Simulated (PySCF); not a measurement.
**B₂BrH₇N₂: NMR shifts at several levels of theory**

How much do the NMR shifts of B₂BrH₇N₂ (`Br[BH-]1[NH2+][BH2-][NH2+]1`) depend on the level of theory, and what does each level cost?

The runs use PySCF 2.14.0, with density-fitted response routines of our own; the level of theory stands in each step. All values are computed, except where a source is named. Atoms are numbered from 0 throughout.

## (1) The starting structure

12 atoms, charge 0, multiplicity 1; geometry from: GFN2-xTB. The atoms were then displaced at random by about 0.01 Å, so the start is not that level's minimum.

Bonds of the start (Å): Br0–B1 1.99, B1–N2 1.59, N2–B3 1.56, B3–N4 1.59, N4–B1 1.58, B1–H5 1.18, N2–H6 1.02, N2–H7 1.02, B3–H8 1.18, B3–H9 1.21, N4–H10 1.00, N4–H11 1.02.

## (2) Geometry optimisation at PBE0-D3(BJ)/def2-SVP

The job: settings as JSON, then the geometry in Å.

```
{"job": {"xc": "PBE0", "basis": "def2-SVP", "d3": "d3bj", "grid": 1, "shake": 0.01, "kind": "geom"}, "charge": 0, "multiplicity": 1}
Br     2.424010     0.013940    -1.204390
B      1.023630    -0.065030     0.212570
N     -0.012910     1.132050     0.103350
B     -1.127350     0.044140    -0.001540
N     -0.078320    -1.137660    -0.136870
H      1.495870    -0.186260     1.290280
H     -0.035210     1.756530     0.908670
H      0.121200     1.708760    -0.728380
H     -1.815310     0.173700    -0.957500
H     -1.762770    -0.045350     1.028590
H     -0.021060    -1.522130    -1.053660
H     -0.172090    -1.900960     0.529860
```

The run is started by

```console
OMP_NUM_THREADS=1 python probes_run.py task.json out
```

One launch serves the whole session: the jobs run in the order shown.

The log of the run:

```text
step   0  E = -2736.79432513  max force = 0.021038
step   1  E = -2736.79650950  max force = 0.004336
step   2  E = -2736.79656702  max force = 0.001352
step   3  E = -2736.79657529  max force = 0.000481
step   4  E = -2736.79657597  max force = 0.000434
optimisation converged
```

Wall time 33 s (1 thread of Arm Neoverse V1, shared host); peak memory 0.51 GiB.

Relaxation path:

| step | energy from step 0 (eV) | largest force component (eV/Å) |
| --- | --- | --- |
| 0 | 0.0000 | 1.0818 |
| 1 | -0.0594 | 0.2230 |
| 2 | -0.0610 | 0.0695 |
| 3 | -0.0612 | 0.0247 |
| 4 | -0.0612 | 0.0223 |

Close pairs (by a distance rule), those that changed most:

| bond | before (Å) | after (Å) | change (Å) |
| --- | --- | --- | --- |
| N2–B3 | 1.561 | 1.603 | +0.042 |
| B3–H8 | 1.185 | 1.215 | +0.030 |
| B1–H5 | 1.183 | 1.210 | +0.027 |
| N4–H10 | 0.996 | 1.018 | +0.022 |
| B3–N4 | 1.586 | 1.603 | +0.017 |
| B1–N2 | 1.587 | 1.577 | -0.010 |
| Br0–B1 | 1.994 | 2.002 | +0.009 |
| N2–H6 | 1.019 | 1.016 | -0.003 |

The next job starts from the end point, and lists it.

| at the end point | value |
| --- | --- |
| point group (found at 0.08 Å tolerance) | Cs |
| rotational constants (GHz, main isotopes) | 7.910, 1.654, 1.488 |
| dipole moment (D) | 1.61 |

## (3) Nuclear shieldings: PBE0/pcSseg-1

The job: settings as JSON, then the geometry in Å.

```
{"job": {"kind": "nmr", "xc": "PBE0", "basis": "pcSseg-1", "pop": false}, "charge": 0, "multiplicity": 1}
Br     2.383390    -0.188759    -1.388900
B      0.953697    -0.237524     0.012111
N     -0.048372     0.974242    -0.113879
B     -1.222024    -0.116099    -0.170307
N     -0.158788    -1.307095    -0.315446
H      1.400118    -0.357200     1.130126
H     -0.054059     1.611868     0.677634
H      0.066674     1.518300    -0.967168
H     -1.930848     0.005500    -1.149970
H     -1.804453    -0.182503     0.894380
H     -0.087779    -1.701248    -1.251455
H     -0.231401    -2.069565     0.352682
```

Level: GIAO PBE0/pcSseg-1 NMR shielding, non-relativistic, gas phase.

The log of the run:

```text
coarse grid: 45240 points
cycle   1  E = -2736.8814470761  dE = -7.792e-01  |g| = 7.270e-01  |ddm| = 3.001e+00
cycle   2  E = -2736.8994379362  dE = -1.799e-02  |g| = 3.836e-01  |ddm| = 6.424e-01
cycle   3  E = -2736.9148805049  dE = -1.544e-02  |g| = 1.409e-01  |ddm| = 3.068e-01
cycle   4  E = -2736.9188497718  dE = -3.969e-03  |g| = 3.105e-02  |ddm| = 1.358e-01
cycle   5  E = -2736.9190559730  dE = -2.062e-04  |g| = 5.204e-03  |ddm| = 2.902e-02
cycle   6  E = -2736.9190631338  dE = -7.161e-06  |g| = 8.280e-04  |ddm| = 5.285e-03
final grid: 95080 points
cycle   7  E = -2736.9189894787  dE = -5.909e-08  |g| = 8.524e-04  |ddm| = 2.420e-03
cycle   8  E = -2736.9189894162  dE =  6.252e-08  |g| = 9.715e-04  |ddm| = 1.718e-03
cycle   9  E = -2736.9189896678  dE = -2.516e-07  |g| = 6.342e-05  |ddm| = 9.793e-04
cycle  10  E = -2736.9189896689  dE = -1.080e-09  |g| = 1.255e-05  |ddm| = 8.335e-05
cycle  11  E = -2736.9189896689  dE = -3.865e-11  |g| = 3.809e-06  |ddm| = 9.987e-06
converged SCF energy = -2736.9189896689

GIAO shielding tensors (ppm)
atom      isotropic    diamagn.    paramagn.     s11        s22        s33       span
  0 Br    2522.344    3124.173    -601.829   2185.331   2528.529   2853.172    667.841
  1 B      106.083     184.800     -78.718     95.282    108.960    114.007     18.725
  2 N      219.680     319.436     -99.756    183.994    224.816    250.231     66.238
  3 B      116.187     188.880     -72.693    104.932    114.768    128.861     23.929
  4 N      219.511     319.349     -99.838    183.523    224.697    250.314     66.791
  5 H       27.166      28.235      -1.069     24.141     26.568     30.789      6.648
  6 H       29.072      30.651      -1.578     23.002     24.967     39.249     16.247
  7 H       29.539      30.769      -1.229     24.062     27.817     36.738     12.676
  8 H       27.930      28.959      -1.029     24.347     27.211     32.233      7.886
  9 H       27.959      29.155      -1.196     24.527     27.636     31.715      7.188
 10 H       29.553      30.317      -0.764     24.070     27.863     36.726     12.656
 11 H       29.068      30.035      -0.967     23.003     24.969     39.230     16.227
```

It took 14 s on 1 thread of Arm Neoverse V1, shared host; peak memory 0.82 GiB.

Shifts follow as δ = σ(reference) − σ, with reference shieldings (ppm) from runs at the same level and on the same kind of geometry: 1H TMS 31.27, 15N NH3 265.7, 11B BF3·OEt2 100.7, 79Br HBr 2584. The references are single molecules in the gas phase, so shifts against H2O, NH3, PH3, H3PO4 or CFCl3 are not on the usual liquid scales and can be off by tens of ppm. Atoms listed in one row are averaged.

| atoms | environment | σ (ppm) | δ (ppm) |
| --- | --- | --- | --- |
| H5 | hydrogen on a boron bonded to Br, 2 N, in a 4-membered ring | 27.17 | 4.10 |
| H8 | hydrogen on a boron bonded to 2 N, in a 4-membered ring | 27.93 | 3.34 |
| H9 | hydrogen on a boron bonded to 2 N, in a 4-membered ring | 27.96 | 3.31 |
| H6, H11 | hydrogen on a donor nitrogen of a Lewis adduct | 29.07 | 2.20 |
| H7, H10 | hydrogen on a donor nitrogen of a Lewis adduct | 29.55 | 1.72 |
| Br0 | bromine bonded to B | 2522 | 62 |
| B1 | boron bonded to Br, 2 N, H, in a 4-membered ring | 106.1 | -5.4 |
| B3 | boron bonded to 2 N, 2 H, in a 4-membered ring | 116.2 | -15.5 |
| N2, N4 | donor nitrogen of a Lewis adduct | 219.6 | 46.1 |

Ring of atoms B1, N2, B3, N4: NICS(0) -5.2, NICS(1) -0.9, NICS(1)zz 1.6 ppm (means of both faces).

## (4) Nuclear shieldings: mPW1PW91/pcSseg-1

The job, as its differences from that of step 3:

```diff
@@ -1,2 +1,2 @@
-{"job": {"kind": "nmr", "xc": "PBE0", "basis": "pcSseg-1", "pop": false}, "charge": 0, "multiplicity": 1}
+{"job": {"kind": "nmr", "xc": "mPW1PW91", "basis": "pcSseg-1", "pop": false}, "charge": 0, "multiplicity": 1}
 Br     2.383390    -0.188759    -1.388900
```

With the program's defaults for keys left out, this is: GIAO mPW1PW91/pcSseg-1 NMR shielding, non-relativistic, gas phase.

The log of the run:

```text
coarse grid: 45240 points
cycle   1  E = -2737.5330641681  dE = -7.770e-01  |g| = 7.222e-01  |ddm| = 2.996e+00
cycle   2  E = -2737.5507606538  dE = -1.770e-02  |g| = 3.851e-01  |ddm| = 6.465e-01
cycle   3  E = -2737.5667841735  dE = -1.602e-02  |g| = 1.457e-01  |ddm| = 3.113e-01
cycle   4  E = -2737.5710492257  dE = -4.265e-03  |g| = 3.010e-02  |ddm| = 1.354e-01
cycle   5  E = -2737.5712413052  dE = -1.921e-04  |g| = 5.268e-03  |ddm| = 2.841e-02
cycle   6  E = -2737.5712486217  dE = -7.317e-06  |g| = 9.145e-04  |ddm| = 5.378e-03
final grid: 95080 points
cycle   7  E = -2737.5711592926  dE = -4.583e-08  |g| = 9.762e-04  |ddm| = 2.725e-03
cycle   8  E = -2737.5711591976  dE =  9.491e-08  |g| = 1.137e-03  |ddm| = 2.010e-03
cycle   9  E = -2737.5711595322  dE = -3.346e-07  |g| = 7.029e-05  |ddm| = 1.161e-03
cycle  10  E = -2737.5711595335  dE = -1.265e-09  |g| = 1.330e-05  |ddm| = 8.347e-05
cycle  11  E = -2737.5711595335  dE = -3.274e-11  |g| = 3.997e-06  |ddm| = 1.182e-05
converged SCF energy = -2737.5711595335

GIAO shielding tensors (ppm)
atom      isotropic    diamagn.    paramagn.     s11        s22        s33       span
  0 Br    2523.360    3124.430    -601.070   2185.388   2527.693   2856.997    671.609
  1 B      105.847     184.802     -78.955     95.159    108.535    113.847     18.688
  2 N      218.827     319.708    -100.881    183.234    223.860    249.386     66.153
  3 B      115.932     188.724     -72.791    104.960    114.469    128.368     23.408
  4 N      218.658     319.605    -100.947    182.764    223.743    249.468     66.704
  5 H       27.249      28.319      -1.070     24.222     26.647     30.877      6.655
  6 H       29.128      30.703      -1.575     23.079     25.038     39.268     16.188
  7 H       29.584      30.808      -1.225     24.103     27.894     36.753     12.650
  8 H       28.013      29.024      -1.011     24.449     27.282     32.308      7.859
  9 H       28.049      29.221      -1.172     24.620     27.711     31.817      7.197
 10 H       29.597      30.344      -0.746     24.111     27.940     36.741     12.630
 11 H       29.123      30.073      -0.949     23.081     25.040     39.249     16.169
```

It took 15 s on 1 thread of Arm Neoverse V1, shared host; peak memory 0.82 GiB.

Key values: δ Br0 51, B1 -5.0, B3 -15.1, N2 45.4, H5 4.07, H8 3.30 ppm (means over like atoms).

## (5) Nuclear shieldings: WP04/pcSseg-1

The job, as its differences from that of step 4:

```diff
@@ -1,2 +1,2 @@
-{"job": {"kind": "nmr", "xc": "mPW1PW91", "basis": "pcSseg-1", "pop": false}, "charge": 0, "multiplicity": 1}
+{"job": {"kind": "nmr", "xc": "WP04", "basis": "pcSseg-1", "pop": false}, "charge": 0, "multiplicity": 1}
 Br     2.383390    -0.188759    -1.388900
```

Method: GIAO WP04/pcSseg-1 NMR shielding, non-relativistic, gas phase.

The log of the run:

```text
coarse grid: 45240 points
cycle   1  E = -2754.2227810107  dE = -8.232e-01  |g| = 7.027e-01  |ddm| = 2.985e+00
cycle   2  E = -2754.1839055117  dE =  3.888e-02  |g| = 7.763e-01  |ddm| = 1.165e+00
cycle   3  E = -2754.3041974032  dE = -1.203e-01  |g| = 1.489e-01  |ddm| = 6.428e-01
cycle   4  E = -2754.3084403814  dE = -4.243e-03  |g| = 6.157e-02  |ddm| = 1.940e-01
cycle   5  E = -2754.3091430208  dE = -7.026e-04  |g| = 6.838e-03  |ddm| = 6.838e-02
cycle   6  E = -2754.3091502138  dE = -7.193e-06  |g| = 2.708e-03  |ddm| = 8.220e-03
final grid: 95080 points
cycle   7  E = -2754.3090282098  dE =  1.357e-06  |g| = 3.564e-03  |ddm| = 7.335e-03
cycle   8  E = -2754.3090249041  dE =  3.306e-06  |g| = 4.932e-03  |ddm| = 8.514e-03
cycle   9  E = -2754.3090318680  dE = -6.964e-06  |g| = 3.659e-04  |ddm| = 5.163e-03
cycle  10  E = -2754.3090318901  dE = -2.210e-08  |g| = 4.554e-05  |ddm| = 3.051e-04
cycle  11  E = -2754.3090318906  dE = -4.275e-10  |g| = 6.808e-06  |ddm| = 3.703e-05
converged SCF energy = -2754.3090318906

GIAO shielding tensors (ppm)
atom      isotropic    diamagn.    paramagn.     s11        s22        s33       span
  0 Br    2491.600    3131.344    -639.745   2132.081   2455.827   2886.891    754.809
  1 B       96.899     185.840     -88.941     86.599     97.909    106.188     19.589
  2 N      207.004     322.472    -115.469    174.169    211.178    235.664     61.494
  3 B      107.497     189.094     -81.596     99.218    105.061    118.214     18.996
  4 N      206.861     322.214    -115.353    173.764    211.081    235.737     61.972
  5 H       28.013      29.325      -1.311     25.086     27.372     31.583      6.498
  6 H       29.332      31.213      -1.881     23.573     25.453     38.970     15.396
  7 H       29.699      31.249      -1.550     24.314     28.314     36.470     12.156
  8 H       28.789      29.743      -0.954     25.501     28.048     32.816      7.315
  9 H       28.868      30.156      -1.288     25.620     28.484     32.500      6.881
 10 H       29.711      30.607      -0.895     24.319     28.358     36.457     12.138
 11 H       29.328      30.378      -1.050     23.576     25.455     38.954     15.378
```

It took 15 s on 1 thread of Arm Neoverse V1, shared host; peak memory 0.82 GiB.

This run: δ Br0 -36, B1 -1.2, B3 -11.8, N2 40.0, H5 3.55, H8 2.78 ppm (means over like atoms).

## (6) Shielding tensors: B97-2/pcSseg-1

The job, as its differences from that of step 5:

```diff
@@ -1,2 +1,2 @@
-{"job": {"kind": "nmr", "xc": "WP04", "basis": "pcSseg-1", "pop": false}, "charge": 0, "multiplicity": 1}
+{"job": {"kind": "nmr", "xc": "B97-2", "basis": "pcSseg-1", "pop": false}, "charge": 0, "multiplicity": 1}
 Br     2.383390    -0.188759    -1.388900
```

With the program's defaults for keys left out, this is: GIAO B97-2/pcSseg-1 NMR shielding, non-relativistic, gas phase.

The log of the run:

```text
coarse grid: 45240 points
cycle   1  E = -2738.0025524213  dE = -7.978e-01  |g| = 6.676e-01  |ddm| = 2.986e+00
cycle   2  E = -2738.0172532971  dE = -1.470e-02  |g| = 3.591e-01  |ddm| = 6.871e-01
cycle   3  E = -2738.0343888321  dE = -1.714e-02  |g| = 1.637e-01  |ddm| = 3.456e-01
cycle   4  E = -2738.0399991755  dE = -5.610e-03  |g| = 2.708e-02  |ddm| = 1.423e-01
cycle   5  E = -2738.0401683068  dE = -1.691e-04  |g| = 6.887e-03  |ddm| = 3.268e-02
cycle   6  E = -2738.0401788751  dE = -1.057e-05  |g| = 1.064e-03  |ddm| = 6.649e-03
cycle   7  E = -2738.0401790768  dE = -2.017e-07  |g| = 4.187e-04  |ddm| = 1.374e-03
final grid: 95080 points
cycle   8  E = -2738.0401100198  dE = -8.131e-08  |g| = 4.815e-04  |ddm| = 2.499e-03
cycle   9  E = -2738.0401099844  dE =  3.540e-08  |g| = 6.111e-04  |ddm| = 1.191e-03
cycle  10  E = -2738.0401100846  dE = -1.002e-07  |g| = 4.258e-05  |ddm| = 6.562e-04
cycle  11  E = -2738.0401100849  dE = -2.983e-10  |g| = 1.044e-05  |ddm| = 3.392e-05
converged SCF energy = -2738.0401100849

GIAO shielding tensors (ppm)
atom      isotropic    diamagn.    paramagn.     s11        s22        s33       span
  0 Br    2519.292    3125.570    -606.278   2180.440   2518.930   2858.506    678.066
  1 B      106.203     185.036     -78.833     95.673    108.715    114.221     18.548
  2 N      218.088     319.678    -101.590    183.504    222.998    247.762     64.258
  3 B      116.111     188.876     -72.765    105.414    114.723    128.197     22.783
  4 N      217.926     319.558    -101.632    183.051    222.884    247.843     64.791
  5 H       27.332      28.461      -1.129     24.323     26.726     30.947      6.623
  6 H       29.187      30.803      -1.616     23.189     25.159     39.211     16.022
  7 H       29.636      30.909      -1.273     24.200     28.005     36.702     12.502
  8 H       28.102      29.152      -1.049     24.562     27.391     32.353      7.791
  9 H       28.144      29.390      -1.246     24.746     27.820     31.867      7.121
 10 H       29.649      30.423      -0.774     24.207     28.050     36.690     12.483
 11 H       29.182      30.148      -0.966     23.191     25.162     39.193     16.003
```

It took 17 s on 1 thread of Arm Neoverse V1, shared host; peak memory 0.88 GiB.

Key values: δ Br0 43, B1 -4.4, B3 -14.3, N2 44.9, H5 4.04, H8 3.27 ppm (means over like atoms).

## (7) Shielding tensors: BHandHLYP/pcSseg-1

The job, as its differences from that of step 6:

```diff
@@ -1,2 +1,2 @@
-{"job": {"kind": "nmr", "xc": "B97-2", "basis": "pcSseg-1", "pop": false}, "charge": 0, "multiplicity": 1}
+{"job": {"kind": "nmr", "xc": "BHandHLYP", "basis": "pcSseg-1", "pop": false}, "charge": 0, "multiplicity": 1}
 Br     2.383390    -0.188759    -1.388900
```

Level: GIAO BHandHLYP/pcSseg-1 NMR shielding, non-relativistic, gas phase.

The log of the run:

```text
coarse grid: 45240 points
cycle   1  E = -2737.2684192366  dE = -6.468e-01  |g| = 6.168e-01  |ddm| = 2.939e+00
cycle   2  E = -2737.2998314511  dE = -3.141e-02  |g| = 2.207e-01  |ddm| = 5.883e-01
cycle   3  E = -2737.3049074665  dE = -5.076e-03  |g| = 5.924e-02  |ddm| = 1.621e-01
cycle   4  E = -2737.3055626226  dE = -6.552e-04  |g| = 1.808e-02  |ddm| = 5.013e-02
cycle   5  E = -2737.3056297802  dE = -6.716e-05  |g| = 3.686e-03  |ddm| = 1.437e-02
cycle   6  E = -2737.3056330223  dE = -3.242e-06  |g| = 1.154e-03  |ddm| = 4.608e-03
final grid: 95080 points
cycle   7  E = -2737.3055712945  dE = -1.329e-07  |g| = 1.065e-03  |ddm| = 2.366e-03
cycle   8  E = -2737.3055713094  dE = -1.495e-08  |g| = 1.056e-03  |ddm| = 1.985e-03
cycle   9  E = -2737.3055715901  dE = -2.807e-07  |g| = 7.193e-05  |ddm| = 9.733e-04
cycle  10  E = -2737.3055715911  dE = -1.023e-09  |g| = 1.012e-05  |ddm| = 6.397e-05
cycle  11  E = -2737.3055715912  dE = -3.729e-11  |g| = 4.160e-06  |ddm| = 2.794e-05
converged SCF energy = -2737.3055715912

GIAO shielding tensors (ppm)
atom      isotropic    diamagn.    paramagn.     s11        s22        s33       span
  0 Br    2564.078    3124.743    -560.665   2240.025   2565.649   2886.559    646.534
  1 B      107.448     182.689     -75.242     97.928    109.347    115.069     17.141
  2 N      220.741     320.646     -99.906    185.363    226.216    250.643     65.281
  3 B      116.988     186.706     -69.718    107.538    115.155    128.270     20.732
  4 N      220.571     320.495     -99.924    184.903    226.081    250.728     65.825
  5 H       27.553      28.433      -0.881     24.417     26.919     31.322      6.905
  6 H       29.220      30.767      -1.548     23.128     24.969     39.562     16.434
  7 H       29.664      30.876      -1.212     24.026     27.905     37.063     13.037
  8 H       28.254      29.085      -0.831     24.740     27.396     32.627      7.887
  9 H       28.300      29.294      -0.994     24.832     27.829     32.237      7.405
 10 H       29.678      30.388      -0.710     24.032     27.951     37.050     13.018
 11 H       29.215      30.118      -0.903     23.130     24.972     39.544     16.414
```

Run time: 15 s. Hardware: 1 thread of Arm Neoverse V1, shared host; peak memory 0.82 GiB.

In short: δ Br0 18, B1 -2.9, B3 -12.4, N2 44.4, H5 3.89, H8 3.19 ppm (means over like atoms).

## (8) Nuclear shieldings: CAM-B3LYP/pcSseg-1

The job, as its differences from that of step 7:

```diff
@@ -1,2 +1,2 @@
-{"job": {"kind": "nmr", "xc": "BHandHLYP", "basis": "pcSseg-1", "pop": false}, "charge": 0, "multiplicity": 1}
+{"job": {"kind": "nmr", "xc": "CAM-B3LYP", "basis": "pcSseg-1", "pop": false}, "charge": 0, "multiplicity": 1}
 Br     2.383390    -0.188759    -1.388900
```

With the program's defaults for keys left out, this is: GIAO CAM-B3LYP/pcSseg-1 NMR shielding, non-relativistic, gas phase.

The log of the run:

```text
coarse grid: 45240 points
cycle   1  E = -2737.4211051009  dE = -6.319e-01  |g| = 7.407e-01  |ddm| = 2.944e+00
cycle   2  E = -2737.4526429889  dE = -3.154e-02  |g| = 3.270e-01  |ddm| = 6.128e-01
cycle   3  E = -2737.4617620920  dE = -9.119e-03  |g| = 9.058e-02  |ddm| = 1.875e-01
cycle   4  E = -2737.4631268463  dE = -1.365e-03  |g| = 2.470e-02  |ddm| = 7.135e-02
cycle   5  E = -2737.4632498288  dE = -1.230e-04  |g| = 4.554e-03  |ddm| = 1.915e-02
cycle   6  E = -2737.4632553549  dE = -5.526e-06  |g| = 1.387e-03  |ddm| = 6.831e-03
final grid: 95080 points
cycle   7  E = -2737.4631806969  dE = -2.738e-07  |g| = 1.196e-03  |ddm| = 2.720e-03
cycle   8  E = -2737.4631807428  dE = -4.587e-08  |g| = 1.134e-03  |ddm| = 2.160e-03
cycle   9  E = -2737.4631810785  dE = -3.357e-07  |g| = 1.137e-04  |ddm| = 1.025e-03
cycle  10  E = -2737.4631810808  dE = -2.336e-09  |g| = 1.795e-05  |ddm| = 1.045e-04
cycle  11  E = -2737.4631810810  dE = -1.633e-10  |g| = 6.434e-06  |ddm| = 5.473e-05
converged SCF energy = -2737.4631810810

GIAO shielding tensors (ppm)
atom      isotropic    diamagn.    paramagn.     s11        s22        s33       span
  0 Br    2521.953    3124.310    -602.357   2179.466   2519.504   2866.891    687.425
  1 B      104.100     183.962     -79.862     93.582    106.960    111.758     18.176
  2 N      218.833     319.328    -100.495    182.120    224.721    249.658     67.538
  3 B      114.191     187.890     -73.699    103.563    112.222    126.787     23.224
  4 N      218.659     319.196    -100.538    181.643    224.585    249.747     68.104
  5 H       27.359      28.552      -1.193     24.340     26.768     30.968      6.629
  6 H       29.149      30.715      -1.566     23.152     25.065     39.228     16.076
  7 H       29.643      30.830      -1.187     24.191     27.945     36.792     12.601
  8 H       28.048      29.045      -0.997     24.512     27.316     32.316      7.804
  9 H       28.085      29.309      -1.223     24.659     27.742     31.855      7.196
 10 H       29.656      30.361      -0.704     24.198     27.991     36.780     12.582
 11 H       29.144      30.083      -0.939     23.154     25.068     39.210     16.057
```

It took 19 s on 1 thread of Arm Neoverse V1, shared host; peak memory 0.84 GiB.

In short: δ Br0 42, B1 -4.8, B3 -14.8, N2 48.5, H5 3.97, H8 3.28 ppm (means over like atoms).

(Part 1 of 2 ends here.)
